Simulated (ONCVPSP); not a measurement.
# An ONCV potential for Ru, from input to tests

Aim: build the potential from the settings below, then test how well it stands in for the atom: other configurations, scattering, ghost states and the plane-wave cutoff that it needs.

The numbers are computed with ONCVPSP 4.0.1.1 (patched build) (PBE, scalar-relativistic, spin-unpolarised reference atom).

**1. The design**

Typed settings, in words:

```json
{"element": "ruthenium (Ru, Z = 44)", "type": "optimised norm-conserving Vanderbilt (ONCV)", "frozen core": "[Ar] 3d10", "valence charge": "16", "reference configuration": "4s2 4p6 4d7 5s0.75 5p0.25", "partial waves": "4s+5s: rc 1.50 bohr, ncon 5, nbas 10, qcut 6.4 1/bohr, 2 projectors; 4p+5p: rc 1.70 bohr, ncon 3, nbas 6, qcut 6.7 1/bohr, 2 projectors; 4d: rc 2.00 bohr, ncon 4, nbas 8, qcut 7.2 1/bohr, 1 projector", "local potential": "polynomial inside 1.20 bohr (lpopt 5, dvloc0 4 Ha)", "core correction": "Teter function, fcfact 3.5, rcfact 1.1"}
```

The nodes and maxima of the atom's own shells, from an earlier all-electron run, set the scale for the radii.

All-electron outer shells of the reference configuration (PBE, scalar-relativistic, ld1.x):

```json
{"shell": "3p", "level (eV)": "-447.65", "outermost node (bohr)": "0.16", "outermost maximum (bohr)": "0.36"}
{"shell": "3d", "level (eV)": "-273.54", "outermost node (bohr)": "–", "outermost maximum (bohr)": "0.30"}
{"shell": "4s", "level (eV)": "-76.81", "outermost node (bohr)": "0.48", "outermost maximum (bohr)": "0.92"}
{"shell": "4p", "level (eV)": "-46.86", "outermost node (bohr)": "0.49", "outermost maximum (bohr)": "0.98"}
{"shell": "4d", "level (eV)": "-5.63", "outermost node (bohr)": "0.48", "outermost maximum (bohr)": "1.21"}
{"shell": "5s", "level (eV)": "-4.54", "outermost node (bohr)": "1.24", "outermost maximum (bohr)": "2.73"}
{"shell": "5p", "level (eV)": "-1.16", "outermost node (bohr)": "1.41", "outermost maximum (bohr)": "3.92"}
```

**2. Generation**

Ru.dat reads:

```
# ATOM AND REFERENCE CONFIGURATION
# atsym  z   nc   nv     iexc    psfile
  Ru 44.00    6    5        4      upf
#
#   n    l    f
    1    0    2.00
    2    0    2.00
    2    1    6.00
    3    0    2.00
    3    1    6.00
    3    2   10.00
    4    0    2.00
    4    1    6.00
    4    2    7.00
    5    0    0.75
    5    1    0.25
#
# PSEUDOPOTENTIAL AND OPTIMIZATION
# lmax
    2
#
#   l,   rc,      ep,       ncon, nbas, qcut
    0    1.50    0.00    5   10    6.40
    1    1.70    0.00    3    6    6.70
    2    2.00    0.00    4    8    7.20
#
# LOCAL POTENTIAL
# lloc, lpopt,  rc(5),   dvloc0
    4    5    1.20    4.00
#
# VANDERBILT-KLEINMAN-BYLANDER PROJECTORs
# l, nproj, debl
    0    2    0.80
    1    2    1.10
    2    1    1.40
#
# MODEL CORE CHARGE
# icmod, fcfact, rcfact
    3    3.50    1.10
#
# LOG DERIVATIVE ANALYSIS
# epsh1, epsh2, depsh
   -4.00    5.00    0.02
#
# OUTPUT GRID
# rlmax, drl
    6.00    0.01
#
# TEST CONFIGURATIONS
# ncnf
    4
# nvcnf
#   n    l    f
    5
    4    0    2.00
    4    1    6.00
    4    2    7.00
    5    0    1.00
    5    1    0.00
#
    5
    4    0    2.00
    4    1    6.00
    4    2    7.00
    5    0    0.00
    5    1    0.00
#
    5
    4    0    2.00
    4    1    6.00
    4    2    6.00
    5    0    0.00
    5    1    0.00
#
    5
    4    0    2.00
    4    1    6.00
    4    2    7.00
    5    0    0.50
    5    1    0.00
#
```

Started as:

```sh
$ oncvpsp.x < Ru.dat > Ru.out
```

The output, Ru.out (without the consistency checks and plot data):

```text
ONCVPSP  (Optimized Norm-Conservinng Vanderbilt PSeudopotential)
scalar-relativistic version 4.0.1.1, modified

#   n    l    f        energy (Ha)
    1    0    2.00    -8.0620820E+02
    2    0    2.00    -1.1592879E+02
    2    1    6.00    -1.0382685E+02
    3    0    2.00    -2.0427874E+01
    3    1    6.00    -1.6450799E+01
    3    2   10.00    -1.0052421E+01
    4    0    2.00    -2.8227354E+00
    4    1    6.00    -1.7220726E+00
    4    2    7.00    -2.0690852E-01
    5    0    0.75    -1.6697797E-01
    5    1    0.25    -4.2499786E-02

Reference configufation results
  iterations    32
  all-electron total energy (Ha)   -4.53072180D+03

Begin loop to  construct optimized pseudo wave functions
and semi-local pseudopoentials for all angular momenta

Calculating optimized projector #   1

 for l=   0

    Fraction of norm inside rc  0.906428
    Optimizing pswf for qcut=   6.39 a_B^-1,  ecut=  20.44 Ha
    Residual kinetic energy error=  1.33D-03 Ha

    Energy error per electron        Cutoff
         Ha          eV             Ha
         0.01000     0.27211       15.71
         0.00100     0.02721       23.13
         0.00010     0.00272      120.13
         0.00001     0.00027      139.11

Calculating optimized projector #   2

 for l=   0

    Fraction of norm inside rc  0.037848
    Optimizing pswf for qcut=   6.39 a_B^-1,  ecut=  20.44 Ha
    Residual kinetic energy error=  3.34D-04 Ha

    Energy error per electron        Cutoff
         Ha          eV             Ha
         0.01000     0.27211       11.02
         0.00100     0.02721       17.96
         0.00010     0.00272       31.62
         0.00001     0.00027       87.79

Calculating optimized projector #   1

 for l=   1

    Fraction of norm inside rc  0.908049
    Optimizing pswf for qcut=   6.70 a_B^-1,  ecut=  22.43 Ha
    Residual kinetic energy error=  1.13D-06 Ha

    Energy error per electron        Cutoff
         Ha          eV             Ha
         0.01000     0.27211       11.68
         0.00100     0.02721       14.97
         0.00010     0.00272       17.61
         0.00001     0.00027       19.76

Calculating optimized projector #   2

 for l=   1

    Fraction of norm inside rc  0.015851
    Optimizing pswf for qcut=   6.70 a_B^-1,  ecut=  22.43 Ha
    Residual kinetic energy error=  5.71D-07 Ha

    Energy error per electron        Cutoff
         Ha          eV             Ha
         0.01000     0.27211        6.78
         0.00100     0.02721       10.65
         0.00010     0.00272       13.80
         0.00001     0.00027       16.41

Calculating optimized projector #   1

 for l=   2

    Fraction of norm inside rc  0.726285
    Optimizing pswf for qcut=   7.21 a_B^-1,  ecut=  25.97 Ha
    Residual kinetic energy error=  4.07D-06 Ha

    Energy error per electron        Cutoff
         Ha          eV             Ha
         0.01000     0.27211       15.43
         0.00100     0.02721       19.28
         0.00010     0.00272       22.28
         0.00001     0.00027       25.25

Construct Vanderbilt / Kleinmman-Bylander projectors

B matrix Hermiticity error, ll=   0
   1   2    2.6539E-04

  Orthonormal projector coefficients  1.0233E+01  2.0259E+00

B matrix Hermiticity error, ll=   1
   1   2    8.7164E-05

  Orthonormal projector coefficients  3.1191E+00  4.9854E-01

Model core correction analysis
  based on d2Exc/dn_idn_j

d2excae - all-electron derivatives

   -3.430186D-02   -3.041334D-02   -1.688320D-02   -1.744130D-03
   -6.242158D-04
   -3.041354D-02   -2.842317D-02   -1.801926D-02   -2.182766D-03
   -6.597428D-04
   -1.688344D-02   -1.801937D-02   -1.821333D-02   -9.475538D-03
   -4.004160D-03
   -1.743974D-03   -2.182281D-03   -9.473776D-03   -2.828277D-02
   -2.165024D-02
   -6.242118D-04   -6.596446D-04   -4.002896D-03   -2.161958D-02
   -3.131310D-02

d2excps - pseudofunction derivatives with no core correction

   -4.075588D-02   -3.412839D-02   -1.743246D-02   -2.357607D-03
   -7.610171D-04
   -3.412949D-02   -3.129326D-02   -1.869102D-02   -2.560766D-03
   -7.741453D-04
   -1.743278D-02   -1.869115D-02   -1.895582D-02   -9.496593D-03
   -4.018234D-03
   -2.357509D-03   -2.560313D-03   -9.494831D-03   -2.832753D-02
   -2.166038D-02
   -7.610565D-04   -7.740565D-04   -4.016969D-03   -2.162972D-02
   -3.131640D-02

rms 2nd derivative error    1.796270E-03

rmatch, rhocmatch    0.6893   16.2392

Teter function model core charge with specified parameters

d2excps - pseudofunction derivatives with core correction

   -3.500495D-02   -3.153437D-02   -1.710761D-02   -1.867350D-03
   -6.700559D-04
   -3.153460D-02   -2.965818D-02   -1.844650D-02   -2.345977D-03
   -7.174524D-04
   -1.710787D-02   -1.844663D-02   -1.894716D-02   -9.465074D-03
   -4.008346D-03
   -1.867212D-03   -2.345511D-03   -9.463311D-03   -2.828643D-02
   -2.165306D-02
   -6.700579D-04   -7.173598D-04   -4.007082D-03   -2.162240D-02
   -3.131450D-02

rms 2nd derivative error    4.746431E-04

Pseudoatom total energy  -94.825466

Diagnostic tests using Vanderbilt-Kleinman-Bylander pseudopotentials
  1 or more projectors used as specified by nproj input data

   l    rcore       rmatch      e in        delta e   norm test  slope test

   0   1.5001591   1.5457072  -2.8227354   0.0000013   1.0001578   1.0001568
   0   1.5001591   1.5457072  -0.1669780   0.0000051   1.0000578   1.0000469

   1   1.7009632   1.7526081  -1.7220726   0.0000027   1.0001391   1.0001455
   1   1.7009632   1.7526081  -0.0424998   0.0000019   1.0000655   1.0000466

   2   2.0111218   2.0721839  -0.2069085  -0.0000012   0.9999990   1.0000050

 Testing for bound ghosts
   n   l    E NL Schr. Eq   E Basis Diag.   E Cutoff

   1   0       -2.822734       -2.822732    199.47
   2   0       -0.166973       -0.051353    199.47

   2   1       -1.722070       -1.722043     53.92
   3   1       -0.042498        0.109508     53.92

   3   2       -0.206910       -0.205633     63.87

 Testing for highly-localized positive-energy ghosts
       l    <radius>/rc     E Basis Diag.   E Cutoff

       0        0.901656       10.688089    199.47  WARNING - GHOST(+)

Test configuration 0

   n   l     f        eae           eps        diff
   1   0  2.0000 -806.20820360
   2   0  2.0000 -115.92878562
   2   1  6.0000 -103.82685349
   3   0  2.0000  -20.42787381
   3   1  6.0000  -16.45079949
   3   2 10.0000  -10.05242108
   4   0  2.0000   -2.82273539   -2.82273408    1.31D-06
   4   1  6.0000   -1.72207264   -1.72206990    2.74D-06
   4   2  7.0000   -0.20690852   -0.20690972   -1.20D-06
   5   0  0.7500   -0.16697797   -0.16697289    5.09D-06
   5   1  0.2500   -0.04249979   -0.04249789    1.89D-06

    Total energies and differences
      AE_ref= -4.53072180D+03  AE_tst= -4.53072180D+03  dif=  0.00D+00
      PS_ref= -9.48254664D+01  PS_tst= -9.48254664D+01  dif=  0.00D+00
      PSP excitation error=  0.00D+00

Test configuration 1

   n   l     f        eae           eps        diff
   1   0  2.0000 -806.19226258
   2   0  2.0000 -115.91337527
   2   1  6.0000 -103.81142209
   3   0  2.0000  -20.41224764
   3   1  6.0000  -16.43517702
   3   2 10.0000  -10.03684495
   4   0  2.0000   -2.80659264   -2.80646375    1.29D-04
   4   1  6.0000   -1.70576332   -1.70571113    5.22D-05
   4   2  7.0000   -0.19118430   -0.19118404    2.63D-07
   5   0  1.0000   -0.15580714   -0.15580151    5.63D-06

    Total energies and differences
      AE_ref= -4.53072180D+03  AE_tst= -4.53075259D+03  dif= -3.08D-02
      PS_ref= -9.48254664D+01  PS_tst= -9.48562574D+01  dif= -3.08D-02
      PSP excitation error=  5.17D-06

Test configuration 2

   n   l     f        eae           eps        diff
   1   0  2.0000 -806.46376883
   2   0  2.0000 -116.18083304
   2   1  6.0000 -104.07911963
   3   0  2.0000  -20.68091432
   3   1  6.0000  -16.70382927
   3   2 10.0000  -10.30517050
   4   0  2.0000   -3.07860716   -3.07934896   -7.42D-04
   4   1  6.0000   -1.97905601   -1.97937583   -3.20D-04
   4   2  7.0000   -0.46095259   -0.46098607   -3.35D-05

    Total energies and differences
      AE_ref= -4.53072180D+03  AE_tst= -4.53048460D+03  dif=  2.37D-01
      PS_ref= -9.48254664D+01  PS_tst= -9.45882153D+01  dif=  2.37D-01
      PSP excitation error= -4.36D-05

Test configuration 3

psatom: WARNING lschvkbb convergence error n,l,iter=   3   1   4
ea(ii),et,emin,emax -4.654258E-02 -5.119684E-02 -5.119684E-02 -5.119684E-02
run_config: WARNING for fully non-local PS atom, stg. 1
 WARNING no output for configuration 4

Test configuration 4

   n   l     f        eae           eps        diff
   1   0  2.0000 -806.32160787
   2   0  2.0000 -116.04088980
   2   1  6.0000 -103.93904533
   3   0  2.0000  -20.54034654
   3   1  6.0000  -16.56326982
   3   2 10.0000  -10.16478611
   4   0  2.0000   -2.93638970   -2.93663907   -2.49D-04
   4   1  6.0000   -1.83623828   -1.83634005   -1.02D-04
   4   2  7.0000   -0.32045235   -0.32046012   -7.77D-06
   5   0  0.5000   -0.26669296   -0.26668482    8.14D-06

    Total energies and differences
      AE_ref= -4.53072180D+03  AE_tst= -4.53064736D+03  dif=  7.44D-02
      PS_ref= -9.48254664D+01  PS_tst= -9.47510135D+01  dif=  7.45D-02
      PSP excitation error= -1.43D-05
```

Run time: 5.6 s. Hardware: 1 thread of Neoverse-N1, shared host.

Partial waves on a coarse radial grid (AE all-electron, PS pseudo):

| r (bohr) | 4p AE | 4p PS |
| --- | --- | --- |
| 0.100 | 0.3082 | 0.0292 |
| 0.200 | -0.3122 | 0.1128 |
| 0.300 | -0.5691 | 0.2405 |
| 0.400 | -0.3551 | 0.3963 |
| 0.500 | 0.0505 | 0.5620 |
| 0.600 | 0.4498 | 0.7191 |
| 0.700 | 0.7565 | 0.8520 |
| 0.800 | 0.9534 | 0.9496 |
| 0.900 | 1.0510 | 1.0061 |
| 1.000 | 1.0720 | 1.0216 |
| 1.100 | 1.0397 | 1.0001 |
| 1.200 | 0.9739 | 0.9491 |
| 1.300 | 0.8900 | 0.8774 |
| 1.400 | 0.7986 | 0.7937 |
| 1.500 | 0.7067 | 0.7054 |
| 1.600 | 0.6189 | 0.6187 |
| 1.700 | 0.5375 | 0.5375 |
| 1.800 | 0.4638 | 0.4638 |
| 1.900 | 0.3982 | 0.3981 |
| 2.000 | 0.3403 | 0.3403 |
| 2.100 | 0.2899 | 0.2899 |
| 2.200 | 0.2463 | 0.2462 |
| 2.300 | 0.2087 | 0.2087 |
| 2.400 | 0.1765 | 0.1765 |
| 2.500 | 0.1490 | 0.1490 |
| 2.600 | 0.1256 | 0.1256 |

Densities times 4π (e/bohr³); a dash where the program caps the true core:

| r (bohr) | pseudo valence | true core | model core |
| --- | --- | --- | --- |
| 0.100 | 3.318 | – | 53.79 |
| 0.300 | 7.443 | – | 34.38 |
| 0.500 | 12.81 | – | 13.46 |
| 0.700 | 15.81 | 14.5 | 2.876 |
| 0.900 | 14.54 | 1.647 | 0.2426 |
| 1.100 | 10.55 | 0.1873 | 0.0009563 |
| 1.300 | 6.385 | 0.02202 | 0.001069 |
| 1.500 | 3.533 | 0.002695 | 3.728e-06 |
| 1.700 | 1.945 | 0.0003428 | 4.825e-05 |
| 1.900 | 1.119 | 4.506e-05 | 4.977e-08 |
| 2.100 | 0.6774 | 6.04e-06 | 4.709e-06 |
| 2.300 | 0.4294 | 8.564e-07 | 0 |
| 2.500 | 0.2834 | 1e-07 | 0 |

**3. Transferability, from the output's test configurations**

1 test gave no usable energy difference (4s2 4p6 4d6 5s0 5p0).

Energies count from the reference configuration 4s2 4p6 4d7 5s0.75 5p0.25; the error is all-electron less pseudo.

```tsv
valence configuration	charge	ΔE all-electron (eV)	error AE − PS (meV)
4s2 4p6 4d7 5s1 5p0	0	-0.838	+0.1
4s2 4p6 4d7 5s0 5p0	+1	6.455	-1.2
4s2 4p6 4d7 5s0.5 5p0	+0.5	2.026	-0.4
```

**4. Does it scatter like the atom?**

Taken from the files of the generation run. The phase is arctan(r·R′/R) of the radial function R, unwrapped, with energies in Ha. A pole is an energy at which the radial function vanishes at the test radius. The pseudo phase is shifted by a multiple of π to meet the all-electron one at the reference energy. Levels narrower than the energy grid can be missing from the poles. The last column is the largest difference on the grid between −0.5 and +0.5 Ha.

```tsv
channel	radius (bohr)	reference (Ha)	poles AE	poles PS	window around the reference with phases within 0.05 rad (Ha)	largest difference near zero (rad)
s	1.52	-0.17	-2.01	-2.01	the whole range	0.000
p	1.72	-0.04	-1.17	-1.17	the whole range	0.000
d	2.04	-0.21	0.35	0.35	below 1.7	0.002
```

Phases (rad) along the scan:

| E (Ha) | d AE | d PS | p AE | p PS |
| --- | --- | --- | --- | --- |
| -3.98 | 1.355 | 1.355 | 1.216 | 1.216 |
| -3.50 | 1.336 | 1.336 | 1.142 | 1.142 |
| -3.02 | 1.311 | 1.312 | 0.994 | 0.994 |
| -2.54 | 1.277 | 1.277 | 0.552 | 0.552 |
| -2.06 | 1.225 | 1.226 | -0.785 | -0.785 |
| -1.58 | 1.134 | 1.135 | -1.397 | -1.397 |
| -1.10 | 0.923 | 0.924 | -1.591 | -1.591 |
| -0.62 | 0.056 | 0.058 | -1.700 | -1.700 |
| -0.14 | -1.235 | -1.235 | -1.790 | -1.790 |
| 0.34 | -1.568 | -1.566 | -1.889 | -1.889 |
| 0.82 | -1.735 | -1.730 | -2.027 | -2.028 |
| 1.30 | -1.911 | -1.895 | -2.268 | -2.268 |
| 1.78 | -2.256 | -2.197 | -2.763 | -2.766 |
| 2.26 | -3.237 | -3.036 | -3.534 | -3.541 |
| 2.74 | -4.109 | -4.006 | -4.053 | -4.059 |
| 3.22 | -4.396 | -4.349 | -4.298 | -4.304 |
| 3.70 | -4.521 | -4.493 | -4.429 | -4.434 |
| 4.18 | -4.594 | -4.572 | -4.510 | -4.515 |
| 4.66 | -4.644 | -4.626 | -4.565 | -4.571 |

**5. Plane-wave cutoff and ghosts**

Read off the output, the cutoffs (Ha) at which the residual kinetic energy of the hardest occupied pseudo-wave falls to 1 and 0.1 mHa per electron: 23 Ha and 120 Ha.

The program's own ghost test: no bound ghost flagged; GHOST(+) flagged for s at 290.8 eV.

Cutoff (Ha) at which the first wave of each channel reaches a given error (Ha per electron):

| error | s | p | d |
| --- | --- | --- | --- |
| 1.0e-02 | 15.7 | 11.7 | 15.4 |
| 3.2e-03 | 18.3 | 13.3 | 17.5 |
| 1.0e-03 | 23.1 | 15.0 | 19.3 |
| 3.2e-04 | 74.6 | 16.3 | 21.0 |
| 1.0e-04 | 120.1 | 17.6 | 22.3 |
| 3.2e-05 | 131.2 | 18.7 | 23.6 |
| 1.0e-05 | 139.1 | 19.8 | 25.2 |

**6. Results**

| quantity | value |
| --- | --- |
| cutoffs for 1 and 0.1 mHa per electron, occupied waves | 23 Ha and 120 Ha |
| bound ghosts | none found |
| GHOST(+) flags | s at 291 eV |
| largest test error (AE − PS) | -1.2 meV, for 4s2 4p6 4d7 5s0 5p0 (1 test unsolved) |
| largest phase difference near zero energy, channels read | 0.002 rad |
| rms error of d²Exc/dn², without and with the model core | 1.80 and 0.47 mHa |

In words: By total energies transferability is very good where solved: the largest error is 1.2 meV on 6.5 eV, for 4s2 4p6 4d7 5s0 5p0. Of the tests 1 gave no usable energy difference, which is a warning in itself. It counts as of middling hardness, with 23 Ha needed at the looser tolerance. The tighter tolerance needs 120 Ha, and converged work needs a cutoff nearer that. At the looser tolerance the 4s wave is the slowest; 4d needs 19 Ha. No bound ghost shows below the valence levels. Near zero energy the phases of the channels with partial waves agree within 0.002 rad. The program also flags highly localised states, GHOST(+) (s). These are tests on the free atom; a crystal test is still owed.
